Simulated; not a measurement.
# PbSe (rocksalt type): from bands to localised orbitals

Where do the localised orbitals of PbSe (rocksalt type) sit, how far are they spread, and how do the settings change that? Plan: PBE, anion s p, 6×6×6; PBE, anion s p, 4×4×4; PBE, anion p, 6×6×6; PBE, all s p, disentangled, 6×6×6; PBE, cation s and anion p, disentangled, 6×6×6; r2SCAN, anion s p, 6×6×6; r2SCAN, cation s and anion p, disentangled, 6×6×6; r2SCAN, all s p, disentangled, 6×6×6; HSE06, anion s p, 6×6×6; HSE06, all s p, disentangled, 6×6×6 (level, trial orbitals, Wannier mesh).

Computed with an electronic-structure code (plane waves, PAW, unless a step's input says otherwise).

1 further run of the same task is left out (it didn't finish).

## Step 1: The structure to begin with

The structure is cubic, space group Fm-3m (No. 225). The conventional cell has a = 6.177 Å, b = 6.177 Å, c = 6.177 Å, α = 90.00°, β = 90.00°, γ = 90.00°. Around Pb (site symmetry m-3m) lie 6 Se at 3.09 Å. Se (site symmetry m-3m) has 6 Pb at 3.09 Å as nearest neighbours.

Coordinates:

```xyz
2
Lattice="0.0000 3.0887 3.0887 3.0887 0.0000 3.0887 3.0887 3.0887 0.0000" Properties=species:S:1:pos:R:3 pbc="T T T"
Pb    0.0000    0.0000    0.0000
Se    3.0887    3.0887    3.0887
```

Cell and atoms come from an earlier r2SCAN relaxation. No run includes spin-orbit coupling, which matters for Pb.

## Step 2: PBE, anion s p, 6×6×6

File input.yaml:

```yaml
crystal:
  lattice:
    - [0.0, 3.0887022202, 3.0887022202]
    - [3.0887022202, 0.0, 3.0887022202]
    - [3.0887022202, 3.0887022202, 0.0]
  atoms:
    - { symbol: Pb, position: [0.0, 0.0, 0.0] }
    - { symbol: Se, position: [0.5, 0.5, 0.5] }
kpoints:
  mp_grid: { grid: [6, 6, 6] }
  band_path:
    path:
      - [[0.0, 0.0, 0.0], [0.5, 9.073243123911e-35, 0.5], [0.625, 0.25, 0.625]]
      - [[0.375, 0.375, 0.75], [0.0, 0.0, 0.0], [0.5, 0.5, 0.5], [0.5, 0.25, 0.75], [0.5, 9.073243123911e-35, 0.5]]
    npoints: 10
hamiltonian:
  xc: pbe
scf:
  occupations: { method: fixed }
  n_extra_bands: 6
output:
  forces: false
  stress: false
  eigenvalues: true
  wannier:
    kmesh: [6, 6, 6]
    projections: [{ species: Se, l: s, shell: 4 }, { species: Se, l: p, shell: 4 }]
    minimise: true
    write_hr: true
    conv_tol: 1.0e-08
    max_iter: 3000
```

On the command line:

```
dft run input.yaml --threads 4 --pin off --max-ram 3686MiB --backend cpu --events-out ev --progress --plain --runs-dir out
```

The log of the run:

```text
Warning: RAYON_NUM_THREADS=4 ignored (pool sized by the plan → 4); use --threads N
scf.n_extra_bands = 6 over 15 filled bands (N_el = 30.0): the run solves 21 bands
Engine: dft, aarch64-unknown-linux-gnu
Pseudopotentials: kind: paw
Pseudopotential: Pb, paw, valence charge 14, recommended cutoff 420 eV (normal), Pb.paw
Pseudopotential: Se, paw, valence charge 16, recommended cutoff 420 eV (normal), Se.paw
Functional definition: PBE
  parameter kappa = 0.804
  parameter beta = 0.06672455060314922
  exchange = pbe_x(kappa = kappa, mu = beta*pi^2/3)
  correlation = pbe_c(beta = beta)
Crystal: 2 atoms, lattice volume = 58.933 Å³
Basis set: ecut = 420 eV, 1139 PW (Γ)
Bands: 21, of which v1, the nominal top of the filled ones, is band 15 counted from 1 (14 counted from 0)
Symmetry: 48 space group operations
Space group: Fm-3m (ITA 225), of the structure as read, at distance tolerance 3.9e-5 Å
k-points: 16 of 216
Non-local potential: Pb, projectors of the file, l = 0: 2, l = 1: 2, l = 2: 2, l = 3: 2
Non-local potential: Se, projectors of the file, l = 0: 2, l = 1: 2, l = 2: 3, l = 3: 1
PAW form: soft (Blöchl's): semilocal exchange-correlation on the pseudo side does not see the compensation charge
PAW one-centre angular grid: Pb, 590 points (default); XC on 64 Gauss nodes
PAW one-centre angular grid: Se, 590 points (default); XC on 64 Gauss nodes
Initial density: superposition of atomic densities (neutral atoms: chi_scale 0, normalization atom), corrected by the library's trained network
Initial wavefunctions: pseudopotential atomic-orbital guess
Functional: x = pbe(κ = 0.804, μ = 0.2195149727645171), c = pbe(β = 0.06672455060314922)
SCF iter   1: F=—  HF=-17376.623142 eV  |F-HF|=—  |Δ(HF+E_count)|=         —  Δρ=5.15e-4  dr2=1.51e-4  ethr=1.77e-3  ⟨swp⟩=4.4  Hψ=1306  notcnv=0  defer=48
preconditioner: auto → none  [insulator: Δε(μ)=0.377 eV  Ē_g=17.052 eV  n_scr=14 (ndim 8)  ℏωp=21.6 eV  f_vac=0.024  ε∞_Penn≈2.6]
SCF iter   2: F=—  HF=-17376.622174 eV  |F-HF|=—  |Δ(HF+E_count)|=   9.69e-4  Δρ=3.61e-4  dr2=4.06e-5  ethr=5.02e-7  ⟨swp⟩=2.1  Hψ=746  notcnv=0  defer=58
SCF iter   3: F=—  HF=-17376.622188 eV  |F-HF|=—  |Δ(HF+E_count)|=   1.41e-5  Δρ=1.86e-4  dr2=9.47e-6  ethr=1.35e-7  ⟨swp⟩=2.0  Hψ=507  notcnv=0  defer=49
SCF iter   4: F=—  HF=-17376.622205 eV  |F-HF|=—  |Δ(HF+E_count)|=   1.73e-5  Δρ=4.27e-5  dr2=1.11e-6  ethr=3.16e-8  ⟨swp⟩=2.0  Hψ=551  notcnv=0  defer=58
SCF iter   5: F=—  HF=-17376.622204 eV  |F-HF|=—  |Δ(HF+E_count)|=   5.73e-7  Δρ=1.43e-5  dr2=1.41e-7  ethr=3.69e-9  ⟨swp⟩=2.0  Hψ=423  notcnv=0  defer=58
SCF iter   6: F=-17376.622204 eV  HF=-17376.622204 eV  |F-HF|=4.71e-8  |Δ(HF+E_count)|=   7.15e-8  Δρ=8.02e-6  dr2=3.57e-8  ethr=3.33e-10  ⟨swp⟩=7.9  Hψ=1482  notcnv=0
SCF 1 converged in 6 iterations: F = -17376.622204 eV  dr2 = 3.57e-8
NSCF: frozen V_eff on 62 k-points
NSCF: frozen V_eff on 19 k-points
the Wannier pass solved 19 of the 216 points of its mesh, and has the states at the others by symmetry: states obtained by the crystal's operations at points that were solved too leave a residual of 1.62e-13 eV (read by the count's bands and the next), within 4.17e-6 eV
SCF converged after 6 iterations
Free energy (F): -17376.622204 eV
Harris-Foulkes:  -17376.622204 eV  (|F-HF|=4.71e-8)
Internal energy: -17376.622204 eV  (E = F + TS)
E sigma→0 (E₀):  -17376.622204 eV
Fermi energy:    8.569557 eV
--- Per-component energies (eV) ---
  E_band       = -435.594100
  E_kinetic    = 405.442735
  E_local      = -3571.221331  (includes V_loc(G=0)·N_el)
  E_nonlocal   = -245.924504
  E_hartree    = 1659.585894
  E_xc         = -325.475666
  E_vxc        = -231.062839  (∫ρ·V_xc dr)
  E_paw        = -12314.674445  (= ΣΔE_a)
  E_vpaw       = -111.988225  (= ΣTr[D̂ρ^β])
  E_aug_tail   = -0.000566  (compensation charges beyond the density's cutoff)
  E_ewald      = -2984.354322
  E_smearing   = -0.000000  (= −TS)
  E_closure    = 0.000000  (closes the sum)
  Σ components = -17376.622204   (vs F -17376.622204, Δ=0.00e0)
--- Band table (eV; the first three rows and the last of 16) ---
  k-point 0: bands = ["-38.5304", "-38.5304", "-38.5283", "-38.5283", "-38.5283", "-8.2123", "-8.2123", "-8.2123", "-8.2072", "-8.2072", "-4.7824", "2.2488", "6.8284", "6.8284", "6.8284", "13.2391", "13.2391", "13.2391", "15.1685", "15.1685", "15.1685"]
  k-point 1: bands = ["-38.5304", "-38.5304", "-38.5283", "-38.5283", "-38.5283", "-8.2139", "-8.2139", "-8.2113", "-8.2037", "-8.2037", "-4.5859", "1.6505", "6.8978", "6.8978", "7.2340", "11.7098", "12.2391", "12.2391", "14.9631", "15.7335", "15.7335"]
  k-point 2: bands = ["-38.5304", "-38.5304", "-38.5283", "-38.5282", "-38.5282", "-8.2244", "-8.2244", "-8.2098", "-8.1892", "-8.1892", "-4.1028", "0.5321", "7.0852", "7.0852", "7.9423", "9.9537", "10.9072", "10.9072", "15.6991", "17.1677", "17.1677"]
  k-point 15: bands = ["-38.5304", "-38.5304", "-38.5283", "-38.5282", "-38.5282", "-8.2949", "-8.2148", "-8.2019", "-8.1868", "-8.1722", "-3.4312", "0.8070", "4.1743", "4.9983", "7.0428", "11.5248", "13.0080", "14.0061", "15.0711", "17.8050", "20.1589"]
Wannier search: line search 1 of at most 3000: gauge-dependent spread (as the search counts it) 1.7523038 Å², largest recent change 1.5e-1 Å² and fall left 2.5e-4 Å² against conv_tol 1.0e-8 Å², 0 stops escaped
```

Wall time 1.5 s (4 threads of Arm Neoverse V1, shared host); peak memory 0.35 GiB.

wannier.win names the bands that the functions span: 11, 13-15 (counted from 1; 15 are filled).

The head of wannier.spreads.toml:

```toml
omega_i_ang2 = 14.380329858251187
omega_d_ang2 = 0.04349721429987028
omega_od_ang2 = 1.2543416437800872
omega_total_ang2 = 15.678168716331145
least_projectability = 0.38853723673553314
b_vectors_match_mmn = true
n_iter = 45
converged = true
rejected_fitted_steps = 0
```

The functions (centres in Å, on-site energies from the top of the filled bands):

| n | x | y | z | spread (Å²) | on-site (eV) | nearest atoms | distance (Å) |
| --- | --- | --- | --- | --- | --- | --- | --- |
| 1 | 2.798 | 2.799 | 2.799 | 3.574 | -5.825 | Se2 | 0.50 |
| 2 | 3.022 | 3.022 | 3.515 | 4.035 | -4.412 | Se2 | 0.44 |
| 3 | 3.515 | 3.022 | 3.022 | 4.034 | -4.413 | Se2 | 0.44 |
| 4 | 3.022 | 3.515 | 3.022 | 4.035 | -4.412 | Se2 | 0.44 |

The largest hoppings ⟨m, 0|H|n, R⟩, one of each Hermitian pair (signs follow the phases of the functions):

| m | n | R | distance (Å) | t (eV) |
| --- | --- | --- | --- | --- |
| 1 | 3 | 0 0 0 | 0.78 | -2.802 |
| 1 | 4 | 0 0 0 | 0.78 | -2.801 |
| 1 | 2 | 0 0 0 | 0.78 | -2.801 |
| 3 | 4 | 0 0 0 | 0.70 | -2.184 |
| 2 | 3 | 0 0 0 | 0.70 | -2.184 |
| 2 | 4 | 0 0 0 | 0.70 | -2.183 |
| 2 | 2 | 1 1 -1 | 6.18 | -0.406 |
| 4 | 4 | 1 -1 1 | 6.18 | -0.406 |
| 3 | 3 | 1 -1 -1 | 6.18 | -0.406 |
| 1 | 3 | 1 -1 -1 | 5.47 | 0.256 |
| 4 | 1 | 1 -1 1 | 5.47 | 0.256 |
| 2 | 1 | 1 1 -1 | 5.47 | 0.256 |
| 4 | 4 | 1 0 0 | 4.37 | 0.178 |
| 2 | 2 | 1 0 0 | 4.37 | 0.178 |

Interpolated bands at the corners of the path, eV from the top of the filled bands:

| point | e1 | e2 | e3 | e4 |
| --- | --- | --- | --- | --- |
| Γ | -13.35 | -1.74 | -1.74 | -1.74 |
| X | -12.02 | -4.74 | -3.05 | -3.05 |
| U | -12.03 | -4.33 | -2.62 | -2.34 |
| K | -12.03 | -4.33 | -2.62 | -2.34 |
| Γ | -13.35 | -1.74 | -1.74 | -1.74 |
| L | -12.35 | -1.35 | -1.35 | 0.00 |
| W | -11.99 | -4.00 | -3.98 | -0.71 |
| X | -12.02 | -4.74 | -3.05 | -3.05 |

Along the path each interpolated band stays within 0.00, 0.07, 0.08, 0.10 eV of the nearest computed level, from the lowest band up.

## Step 3: PBE, anion s p, 4×4×4

input.yaml: that of step 2 with these lines changed.

```diff
@@ -25,3 +25,3 @@
   wannier:
-    kmesh: [6, 6, 6]
+    kmesh: [4, 4, 4]
     projections: [{ species: Se, l: s, shell: 4 }, { species: Se, l: p, shell: 4 }]
```

On the command line:

```
dft run input.yaml --threads 4 --pin off --max-ram 3686MiB --backend cpu --events-out ev --progress --plain --runs-dir out
```

The log of the run (excerpt; [...] marks lines left out):

```text
Warning: RAYON_NUM_THREADS=4 ignored (pool sized by the plan → 4); use --threads N
scf.n_extra_bands = 6 over 15 filled bands (N_el = 30.0): the run solves 21 bands
[...]
Pseudopotentials: kind: paw
Pseudopotential: Pb, paw, valence charge 14, recommended cutoff 420 eV (normal), Pb.paw
Pseudopotential: Se, paw, valence charge 16, recommended cutoff 420 eV (normal), Se.paw
Functional definition: PBE
[...]
Crystal: 2 atoms, lattice volume = 58.933 Å³
[...]
SCF converged after 6 iterations
Free energy (F): -17376.622204 eV
[...]
E sigma→0 (E₀):  -17376.622204 eV
Fermi energy:    8.569557 eV
[...]
--- Band table (eV; the first three rows and the last of 16) ---
[... band rows left out ...]
[...]
Wannier search: line search 1 of at most 3000: gauge-dependent spread (as the search counts it) 1.7269492 Å², largest recent change 8.5e-2 Å² and fall left 2.2e-4 Å² against conv_tol 1.0e-8 Å², 0 stops escaped
```

It took 1.2 s on 4 threads of Arm Neoverse V1, shared host; peak memory 0.31 GiB.

wannier.win names the bands that the functions span: 11, 13-15 (counted from 1; 15 are filled).

The head of wannier.spreads.toml:

```toml
omega_i_ang2 = 12.110579193742204
omega_d_ang2 = 0.040995599010138516
omega_od_ang2 = 1.3247062523254125
omega_total_ang2 = 13.476281045077755
least_projectability = 0.47405411648573187
b_vectors_match_mmn = true
n_iter = 42
converged = true
rejected_fitted_steps = 0
```

The functions (centres in Å, on-site energies from the top of the filled bands):

| n | x | y | z | spread (Å²) | on-site (eV) | nearest atoms | distance (Å) |
| --- | --- | --- | --- | --- | --- | --- | --- |
| 1 | 2.781 | 2.781 | 2.781 | 3.036 | -6.068 | Se2 | 0.53 |
| 2 | 3.022 | 3.022 | 3.537 | 3.480 | -4.329 | Se2 | 0.46 |
| 3 | 3.537 | 3.021 | 3.021 | 3.480 | -4.331 | Se2 | 0.46 |
| 4 | 3.022 | 3.537 | 3.022 | 3.480 | -4.330 | Se2 | 0.46 |

Along the path each interpolated band stays within 0.01, 0.19, 0.17, 0.32 eV of the nearest computed level, from the lowest band up.

## Step 4: PBE, anion p, 6×6×6

input.yaml: that of step 3 with these lines changed.

```diff
@@ -25,4 +25,4 @@
   wannier:
-    kmesh: [4, 4, 4]
-    projections: [{ species: Se, l: s, shell: 4 }, { species: Se, l: p, shell: 4 }]
+    kmesh: [6, 6, 6]
+    projections: [{ species: Se, l: p, shell: 4 }]
     minimise: true
```

On the command line:

```
dft run input.yaml --threads 4 --pin off --max-ram 3686MiB --backend cpu --events-out ev --progress --plain --runs-dir out
```

The log of the run:

```text
Warning: RAYON_NUM_THREADS=4 ignored (pool sized by the plan → 4); use --threads N
scf.n_extra_bands = 6 over 15 filled bands (N_el = 30.0): the run solves 21 bands
Engine: dft, aarch64-unknown-linux-gnu
Pseudopotentials: kind: paw
Pseudopotential: Pb, paw, valence charge 14, recommended cutoff 420 eV (normal), Pb.paw
Pseudopotential: Se, paw, valence charge 16, recommended cutoff 420 eV (normal), Se.paw
Functional definition: PBE
  parameter kappa = 0.804
  parameter beta = 0.06672455060314922
  exchange = pbe_x(kappa = kappa, mu = beta*pi^2/3)
  correlation = pbe_c(beta = beta)
Crystal: 2 atoms, lattice volume = 58.933 Å³
Basis set: ecut = 420 eV, 1139 PW (Γ)
Bands: 21, of which v1, the nominal top of the filled ones, is band 15 counted from 1 (14 counted from 0)
Symmetry: 48 space group operations
Space group: Fm-3m (ITA 225), of the structure as read, at distance tolerance 3.9e-5 Å
k-points: 16 of 216
Non-local potential: Pb, projectors of the file, l = 0: 2, l = 1: 2, l = 2: 2, l = 3: 2
Non-local potential: Se, projectors of the file, l = 0: 2, l = 1: 2, l = 2: 3, l = 3: 1
PAW form: soft (Blöchl's): semilocal exchange-correlation on the pseudo side does not see the compensation charge
PAW one-centre angular grid: Pb, 590 points (default); XC on 64 Gauss nodes
PAW one-centre angular grid: Se, 590 points (default); XC on 64 Gauss nodes
Initial density: superposition of atomic densities (neutral atoms: chi_scale 0, normalization atom), corrected by the library's trained network
Initial wavefunctions: pseudopotential atomic-orbital guess
Functional: x = pbe(κ = 0.804, μ = 0.2195149727645171), c = pbe(β = 0.06672455060314922)
SCF iter   1: F=—  HF=-17376.623142 eV  |F-HF|=—  |Δ(HF+E_count)|=         —  Δρ=5.15e-4  dr2=1.51e-4  ethr=1.77e-3  ⟨swp⟩=4.4  Hψ=1306  notcnv=0  defer=48
preconditioner: auto → none  [insulator: Δε(μ)=0.377 eV  Ē_g=17.052 eV  n_scr=14 (ndim 8)  ℏωp=21.6 eV  f_vac=0.024  ε∞_Penn≈2.6]
SCF iter   2: F=—  HF=-17376.622174 eV  |F-HF|=—  |Δ(HF+E_count)|=   9.69e-4  Δρ=3.61e-4  dr2=4.06e-5  ethr=5.02e-7  ⟨swp⟩=2.1  Hψ=746  notcnv=0  defer=58
SCF iter   3: F=—  HF=-17376.622188 eV  |F-HF|=—  |Δ(HF+E_count)|=   1.41e-5  Δρ=1.86e-4  dr2=9.47e-6  ethr=1.35e-7  ⟨swp⟩=2.0  Hψ=507  notcnv=0  defer=49
SCF iter   4: F=—  HF=-17376.622205 eV  |F-HF|=—  |Δ(HF+E_count)|=   1.73e-5  Δρ=4.27e-5  dr2=1.11e-6  ethr=3.16e-8  ⟨swp⟩=2.0  Hψ=551  notcnv=0  defer=58
SCF iter   5: F=—  HF=-17376.622204 eV  |F-HF|=—  |Δ(HF+E_count)|=   5.73e-7  Δρ=1.43e-5  dr2=1.41e-7  ethr=3.69e-9  ⟨swp⟩=2.0  Hψ=423  notcnv=0  defer=58
SCF iter   6: F=-17376.622204 eV  HF=-17376.622204 eV  |F-HF|=4.71e-8  |Δ(HF+E_count)|=   7.15e-8  Δρ=8.02e-6  dr2=3.57e-8  ethr=3.33e-10  ⟨swp⟩=7.9  Hψ=1482  notcnv=0
SCF 1 converged in 6 iterations: F = -17376.622204 eV  dr2 = 3.57e-8
NSCF: frozen V_eff on 62 k-points
NSCF: frozen V_eff on 19 k-points
the Wannier pass solved 19 of the 216 points of its mesh, and has the states at the others by symmetry: states obtained by the crystal's operations at points that were solved too leave a residual of 1.62e-13 eV (read by the count's bands and the next), within 4.17e-6 eV
SCF converged after 6 iterations
Free energy (F): -17376.622204 eV
Harris-Foulkes:  -17376.622204 eV  (|F-HF|=4.71e-8)
Internal energy: -17376.622204 eV  (E = F + TS)
E sigma→0 (E₀):  -17376.622204 eV
Fermi energy:    8.569557 eV
--- Per-component energies (eV) ---
  E_band       = -435.594100
  E_kinetic    = 405.442735
  E_local      = -3571.221331  (includes V_loc(G=0)·N_el)
  E_nonlocal   = -245.924504
  E_hartree    = 1659.585894
  E_xc         = -325.475666
  E_vxc        = -231.062839  (∫ρ·V_xc dr)
  E_paw        = -12314.674445  (= ΣΔE_a)
  E_vpaw       = -111.988225  (= ΣTr[D̂ρ^β])
  E_aug_tail   = -0.000566  (compensation charges beyond the density's cutoff)
  E_ewald      = -2984.354322
  E_smearing   = -0.000000  (= −TS)
  E_closure    = 0.000000  (closes the sum)
  Σ components = -17376.622204   (vs F -17376.622204, Δ=0.00e0)
--- Band table (eV; the first three rows and the last of 16) ---
  k-point 0: bands = ["-38.5304", "-38.5304", "-38.5283", "-38.5283", "-38.5283", "-8.2123", "-8.2123", "-8.2123", "-8.2072", "-8.2072", "-4.7824", "2.2488", "6.8284", "6.8284", "6.8284", "13.2391", "13.2391", "13.2391", "15.1685", "15.1685", "15.1685"]
  k-point 1: bands = ["-38.5304", "-38.5304", "-38.5283", "-38.5283", "-38.5283", "-8.2139", "-8.2139", "-8.2113", "-8.2037", "-8.2037", "-4.5859", "1.6505", "6.8978", "6.8978", "7.2340", "11.7098", "12.2391", "12.2391", "14.9631", "15.7335", "15.7335"]
  k-point 2: bands = ["-38.5304", "-38.5304", "-38.5283", "-38.5282", "-38.5282", "-8.2244", "-8.2244", "-8.2098", "-8.1892", "-8.1892", "-4.1028", "0.5321", "7.0852", "7.0852", "7.9423", "9.9537", "10.9072", "10.9072", "15.6991", "17.1677", "17.1677"]
  k-point 15: bands = ["-38.5304", "-38.5304", "-38.5283", "-38.5282", "-38.5282", "-8.2949", "-8.2148", "-8.2019", "-8.1868", "-8.1722", "-3.4312", "0.8070", "4.1743", "4.9983", "7.0428", "11.5248", "13.0080", "14.0061", "15.0711", "17.8050", "20.1589"]
Wannier search: line search 1 of at most 3000: gauge-dependent spread (as the search counts it) 0.1746294 Å², largest recent change 1.0e-2 Å² and fall left 5.2e-6 Å² against conv_tol 1.0e-8 Å², 0 stops escaped
```

Wall time 1.4 s (4 threads of Arm Neoverse V1, shared host); peak memory 0.35 GiB.

wannier.win names the bands that the functions span: 13-15 (counted from 1; 15 are filled).

The head of wannier.spreads.toml:

```toml
omega_i_ang2 = 14.353802637446478
omega_d_ang2 = 0.00000000000000000000016107703732559391
omega_od_ang2 = 0.1746229669767457
omega_total_ang2 = 14.528425604423223
least_projectability = 0.43005169129510684
b_vectors_match_mmn = true
n_iter = 7
converged = true
rejected_fitted_steps = 0
```

The functions (centres in Å, on-site energies from the top of the filled bands):

| n | x | y | z | spread (Å²) | on-site (eV) | nearest atoms | distance (Å) |
| --- | --- | --- | --- | --- | --- | --- | --- |
| 1 | 3.089 | 3.089 | 3.089 | 4.843 | -2.227 | Se2 | 0.00 |
| 2 | 3.089 | 3.089 | 3.089 | 4.843 | -2.227 | Se2 | 0.00 |
| 3 | 3.089 | 3.089 | 3.089 | 4.843 | -2.227 | Se2 | 0.00 |

The largest hoppings ⟨m, 0|H|n, R⟩, one of each Hermitian pair (signs follow the phases of the functions):

| m | n | R | distance (Å) | t (eV) |
| --- | --- | --- | --- | --- |
| 2 | 2 | 1 -1 -1 | 6.18 | -0.536 |
| 3 | 3 | 1 -1 1 | 6.18 | -0.536 |
| 1 | 1 | 1 1 -1 | 6.18 | -0.536 |
| 3 | 3 | 0 0 1 | 4.37 | 0.220 |
| 2 | 2 | 1 -1 0 | 4.37 | 0.220 |
| 1 | 1 | 0 1 0 | 4.37 | 0.220 |
| 3 | 3 | 0 1 -1 | 4.37 | 0.220 |
| 1 | 1 | 0 1 -1 | 4.37 | 0.220 |

Interpolated bands at the corners of the path, eV from the top of the filled bands:

| point | e1 | e2 | e3 |
| --- | --- | --- | --- |
| Γ | -1.74 | -1.74 | -1.74 |
| X | -4.74 | -3.05 | -3.05 |
| U | -4.32 | -2.63 | -2.34 |
| K | -4.32 | -2.63 | -2.34 |
| Γ | -1.74 | -1.74 | -1.74 |
| L | -1.35 | -1.35 | 0.00 |
| W | -3.99 | -3.99 | -0.72 |
| X | -4.74 | -3.05 | -3.05 |

Along the path each interpolated band stays within 0.08, 0.08, 0.10 eV of the nearest computed level, from the lowest band up.

[end of part 1 of 4]
